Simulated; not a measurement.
# Au2S: what a guessed cell relaxes into, part 4 of 4

The task: take a trial cell of Au2S to zero force and stress.

DFT PBE, scalar-relativistic, plane waves, PAW.

## Step 7: Relaxation repeated from the relaxed cell

input.yaml

```yaml
crystal:
  lattice:
    - [4.61104097, 0.0, 0.0]
    - [-2.305520485, 3.9932786179, 0.0]
    - [0.0, 0.0, 4.2601284531]
  atoms:
    - { symbol: S, position: [0.0, 0.0, 0.5] }
    - { symbol: Au, position: [0.3333333333, 0.6666666667, 0.5] }
    - { symbol: Au, position: [0.6666666667, 0.3333333333, 0.5] }
basis:
  ecutwfc: 420
kpoints:
  mp_grid: { grid: [12, 12, 12] }
hamiltonian:
  xc: pbe
scf:
  occupations: { method: gaussian, width: 0.1 }
output:
  forces: true
  stress: true
  eigenvalues: true
  write_density: true
  write_potential: true
  elf: true
  volumetric_format: npy
relax:
  adjacent_minimum: "off"
  f_tol: 0.01
  max_steps: 80
  cell: { stress_tol: 0.05 }
```

Launch:

```bash
$ dft run input.yaml --threads 1 --pin off --max-ram 2048MiB --backend cpu --events-out ev --progress --plain --runs-dir out
```

Output (excerpt; [...] marks lines left out):

```text
Warning: RAYON_NUM_THREADS=1 ignored (pool sized by the plan → 1); use --threads N
[...]
Pseudopotentials: kind: paw
Pseudopotential: S, paw, valence charge 6, recommended cutoff 420 eV (normal), S.paw
Pseudopotential: Au, paw, valence charge 19, recommended cutoff 420 eV (normal), Au.paw
Functional definition: PBE
[...]
Crystal: 3 atoms, lattice volume = 78.442 Å³
[...]
  F+E_penalty+E_count = -27199.41283836 eV   max|allowed force component| = 2.544e-17 eV/Å   (the final SCF, on the basis selected at the relaxed cell)
  cell:  # Å, volume = 78.4425 Å³
    - [4.611040969993742, 0.0, 0.0]
    - [-2.305520484996871, 3.9932786179054203, 0.0]
    - [0.0, 0.0, 4.2601284531]
  atoms:
    - { symbol: S, position: [0.0, 0.0, 0.5] }
    - { symbol: Au, position: [0.33333333333333337, 0.6666666666666667, 0.5] }
    - { symbol: Au, position: [0.6666666666666666, 0.33333333333333337, 0.5] }
```

Run time: 28 s. Hardware: 1 thread of Arm Neoverse V2, shared host; peak memory 0.49 GiB.

Step by step:

```csv
step,E - E(step 1) (eV/cell),largest force component (eV/Å),pressure (GPa),volume (Å³)
1,0.0000,0.0000,0.02,78.44
2,0.0000,0.0000,0.02,78.44
```

Step 1 is the start. Step 2 repeats the geometry before it on a plane-wave basis chosen anew for that cell, so its energy need not be comparable with the rows above.

|  | before | after | change |
| --- | --- | --- | --- |
| a (Å) | 4.611 | 4.611 | 0.0 % |
| b (Å) | 4.611 | 4.611 | 0.0 % |
| c (Å) | 4.260 | 4.260 | 0.0 % |
| volume (Å³/atom) | 26.15 | 26.15 | 0.0 % |
| shortest distance (Å) | 2.662 | 2.662 | 0.0 % |
| space group (0.01 Å) | P6/mmm | P6/mmm | same |

The run keeps the 24 symmetry operations of the start, so it could not have lowered the symmetry.

Density in a lattice plane of the grid's cell (edges 4.61 and 4.61 Å, at 0.500 of the third edge), which holds S and Au.

Ten even steps from ' ' (0.00 e/Å³) to '@' (14.32 e/Å³):
```
                                                
                                                
                ..::::::..                      
            ..::--====--::..                    
          ..--++**##**++--..                    
        ..::++##@@@@##==::                      
        ::==##@@@@%%**--..                      
      ..::++##%%##**--..                        
      ..::==++++==--..              ....        
      ....::--::....          ....::--::....    
          ....              ..--==++++==::..    
                          ..--**##%%##++::..    
                        ..--**%%@@@@##==::      
                        ::==##@@@@##++::..      
                      ..--++**##**++--..        
                      ..::--====--::..          
                        ..::::::..              
                                                
                                                
                                                
```
Columns run along the first of these edges and rows up along the second, over one cell in 24 and 20 even steps from the bottom left corner. Atoms in the plane (fractional): S at (0.00, 0.00), Au at (0.33, 0.67), Au at (0.67, 0.33).

ELF in the same plane.

Ten even steps from ' ' (0.00) to '@' (0.77):
```
  --##@@@@**==::::----------::::--==##@@@@**::  
++%%@@@@##==--::--========----::--++%%@@@@##====
@@@@%%**==----==++++****++==--::--++%%@@@@@@%%%%
@@##++--::--==****######**++--::--++##@@@@@@@@@@
**==--::--++**##%%%%%%##**++--::--==**##%%%%%%##
--::::--++**##%%@@@@%%##**==--::----====++++====
::::--==**##%%@@@@@@%%**++--::::::::----------::
::----++**##%%@@%%%%##++==----::::----------::::
----==++**########**++==----------========------
------==++******++==----------==++******++==----
--------========----------==++**########**++==--
::::::----------::::----==++##%%%%@@%%##**++----
::::----------::::::::--++**%%@@@@@@%%##**==--::
--====++++====----::--==**##%%@@@@%%##**++--::::
**##%%%%%%##**==--::--++**##%%%%%%##**++--::--==
@@@@@@@@@@@@##++--::--++**######****==--::--++##
@@%%%%@@@@@@%%++--::--==++****++++==----==**%%@@
++====##@@@@%%++--::----========--::--==##@@@@%%
    ::**@@@@##==--::::----------::::==**@@@@##--
    --%%@@%%**--::::----------::::--**%%@@%%--  
```
Columns run along the first of these edges and rows up along the second, over one cell in 24 and 20 even steps from the bottom left corner. Atoms in the plane (fractional): S at (0.00, 0.00), Au at (0.33, 0.67), Au at (0.67, 0.33).

Both are smooth fields of the valence electrons: close to the nuclei they are not physical.

Outside the cores ELF peaks at 0.95 beside S, off the lines to its neighbours, 1.0 Å from S.

## Step 8: The same system, input altered

input.yaml: that of step 7 with these lines changed.

```diff
@@ -17,14 +17,6 @@
   occupations: { method: gaussian, width: 0.1 }
+  max_iter: 5
 output:
   forces: true
+  eigenvalues: true
   stress: true
-  eigenvalues: true
-  write_density: true
-  write_potential: true
-  elf: true
-  volumetric_format: npy
-relax:
-  adjacent_minimum: "off"
-  f_tol: 0.01
-  max_steps: 80
-  cell: { stress_tol: 0.05 }
```

Launch:

```bash
$ dft run input.yaml --threads 1 --pin off --max-ram 2048MiB --backend cpu --events-out ev --progress --plain --runs-dir out
```

Output:

```text
Warning: RAYON_NUM_THREADS=1 ignored (pool sized by the plan → 1); use --threads N
Engine: dft, aarch64-unknown-linux-gnu
Pseudopotentials: kind: paw
Pseudopotential: S, paw, valence charge 6, recommended cutoff 420 eV (normal), S.paw
Pseudopotential: Au, paw, valence charge 19, recommended cutoff 420 eV (normal), Au.paw
Functional definition: PBE
  parameter kappa = 0.804
  parameter beta = 0.06672455060314922
  exchange = pbe_x(kappa = kappa, mu = beta*pi^2/3)
  correlation = pbe_c(beta = beta)
Crystal: 3 atoms, lattice volume = 78.442 Å³
Basis set: ecut = 420 eV, 1533 PW (Γ), exchange–correlation on 64×64×60 points (8 copies of the dense FFT grid, shifted against one another)
Bands: 27, of which v1, the nominal top of the filled ones, is band 22 counted from 1 (21 counted from 0)
Symmetry: 24 space group operations
Space group: P6/mmm (ITA 191), of the structure as read, at distance tolerance 4.3e-5 Å
k-points: 133 of 1728
Non-local potential: S, projectors of the file, l = 0: 2, l = 1: 2, l = 2: 2
Non-local potential: Au, projectors of the file, l = 0: 3, l = 1: 2, l = 2: 2, l = 3: 1
PAW form: soft (Blöchl's): semilocal exchange-correlation on the pseudo side does not see the compensation charge
PAW one-centre angular grid: S, 110 points (default); XC on 64 Gauss nodes
PAW one-centre angular grid: Au, 590 points (default); XC on 64 Gauss nodes
Initial density: superposition of atomic densities (neutral atoms: chi_scale 0, normalization atom), corrected by the library's trained network
Initial wavefunctions: pseudopotential atomic-orbital guess
Functional: x = pbe(κ = 0.804, μ = 0.2195149727645171), c = pbe(β = 0.06672455060314922)
SCF iter   1: F=—  HF=-27199.412558 eV  |F-HF|=—  |Δ(HF+E_count)|=         —  Δρ=2.95e-3  dr2=9.93e-3  ethr=1.77e-3  ⟨swp⟩=5.6  Hψ=15446  notcnv=0
preconditioner: auto → LDOS  [metal: Δε(μ)=0.013 eV  Ē_g=8.730 eV  σ=0.100 eV  W_gap=0.08  n_scr=20 (ndim 8)  ℏωp=22.2 eV  f_vac=0.226  D(μ)=1.21/eV (n_scr^D=8)  β→1.0]
SCF iter   2: F=—  HF=-27199.413005 eV  |F-HF|=—  |Δ(HF+E_count)|=   4.47e-4  Δρ=1.13e-3  dr2=8.26e-4  ethr=2.26e-5  ⟨swp⟩=2.0  Hψ=6739  notcnv=0  defer=26
SCF iter   3: F=—  HF=-27199.413004 eV  |F-HF|=—  |Δ(HF+E_count)|=   9.51e-7  Δρ=8.58e-4  dr2=6.22e-4  ethr=1.88e-6  ⟨swp⟩=4.5  Hψ=19660  notcnv=0
SCF iter   4: F=—  HF=-27199.412830 eV  |F-HF|=—  |Δ(HF+E_count)|=   1.74e-4  Δρ=7.15e-5  dr2=4.49e-6  ethr=1.41e-6  ⟨swp⟩=3.5  Hψ=16219  notcnv=0
SCF iter   5: F=—  HF=-27199.412838 eV  |F-HF|=—  |Δ(HF+E_count)|=   8.43e-6  Δρ=1.42e-5  dr2=1.32e-7  ethr=1.02e-8  ⟨swp⟩=2.2  Hψ=10874  notcnv=0
Error: did not converge after 5 iterations: dr2 = 1.32e-7 (threshold 1.00e-7), under the density mixer `msr1`, which `scf.mixing.algorithm: auto` chose by the deck's other keys (type `scf.mixing.algorithm: msr1` to keep it); raise `scf.max_iter`, which need not help a stalled SCF, or adjust the mixing (`scf.mixing`) or, under a smearing, its width (`scf.occupations.width`, in either direction: another width is another result); this SCF holds its density and magnetisation to the symmetry operations that it keeps, and cannot end on a state that breaks one of them: if the state sought breaks one, re-run with `crystal.symmetry.detect: false`, without `crystal.symmetry.time_reversal: true`, on a non-collinear deck whose state breaks time reversal, with `crystal.symmetry.time_reversal: false` beside it (there exact exchange or a DFT+U term alone can polarise the run; a magnetic state wants starting moments), where the deck allows it (that run may end on another state, and need not converge either); this run sums exchange and correlation on more points than the dense box has (`basis.xc_grid`), where a deck that converges on the dense box may not converge: try another level (where the key is left out runs that use forces, runs that use the stress, dielectric runs by a finite field, finite-displacement phonons, runs of phonons.displacement_patterns under a GGA or a meta-GGA, phonons by method: dfpt, dielectric runs by the response, runs on support functions, runs on PAW files under a meta-GGA or a hybrid on one, runs at kind: all_electron or under a hybrid on a GGA, runs under a text's formulas of a gradient, and runs on PAW files that evaluate rPW86 or Becke's exchange or LYP's correlation can take a finer level, which can go by the root key accuracy; a number is taken as typed), or, where it is served, `1`, the dense box, on which forces and the stress change with where the atoms sit on the grid; a lower level also moves a field's Born charges, by the response (dielectric, § Limitations, in the input reference) or by a finite field; under a meta-GGA, try another mixer (`scf.mixing.algorithm: anderson` or `broyden`); mind that the stability of the state on which such a run converges can go unchecked at the default of `scf.lower_state_search`; see `basis.xc_grid`, Limitations — the other mixer that `auto` picks from is left to try (`scf.mixing.algorithm: broyden`); it can need more iterations, either can converge an SCF that the other leaves open, and the two can end on different states; the input reference at `scf.mixing.algorithm` says more, and from which start to try it
```

Wall time 12 s (1 thread of Arm Neoverse V2, shared host); peak memory 0.43 GiB.

Convergence of the two runs. The quantity is the density residual dr2, in eV.

| cycle | this run | step 7 |
| --- | --- | --- |
| 1 | 0.00993 | 0.00993 |
| 2 | 8.3e-4 | 8.3e-4 |
| 3 | 6.2e-4 | 6.2e-4 |
| 4 | 4.5e-6 | 4.4e-6 |
| 5 | 1.3e-7 | 1.3e-7 |
| 6 | - | 1.0e-9 |

## Step 9: Diagnosis

No self-consistency after 5 cycles. The density residual dr2 fell from 0.00993 to 1.3e-7 eV (threshold 1.0e-7) and was still falling. Its last energy is not a result.

In the input, scf.max_iter is 5. The cap on SCF cycles is too low for this system: the loop was cut off before the input and output densities agreed.

Fix: delete scf.max_iter (the default then holds).

## Step 10: Outcome

What follows sums up all 4 parts. Changes of volume or cell count from the first structure of part 1.

| quantity | value |
| --- | --- |
| symmetry at the end (tolerance 0.05 Å) | space group P6/mmm (No. 191) |
| conventional cell | a = 4.611 Å, b = 4.611 Å, c = 4.260 Å, α = 90.00°, β = 90.00°, γ = 120.00° |
| volume | 26.15 Å³/atom |
| energy over the elements | +0.43 eV/atom |
| gap on the mesh | none (metal) |

**Reading.** The space group P6/mmm (No. 191) is kept, and the volume per atom grows by 21.4 % from the first guess. With a positive formation energy it can't be a ground state. No finished test with a distortion of lower symmetry is shown, so the end may be a saddle point. The runs treat Au without spin-orbit coupling. Layers here are held mostly by dispersion, which this level lacks, so their spacing and the stiffness across them are unreliable there. Other magnetic orders were not searched.
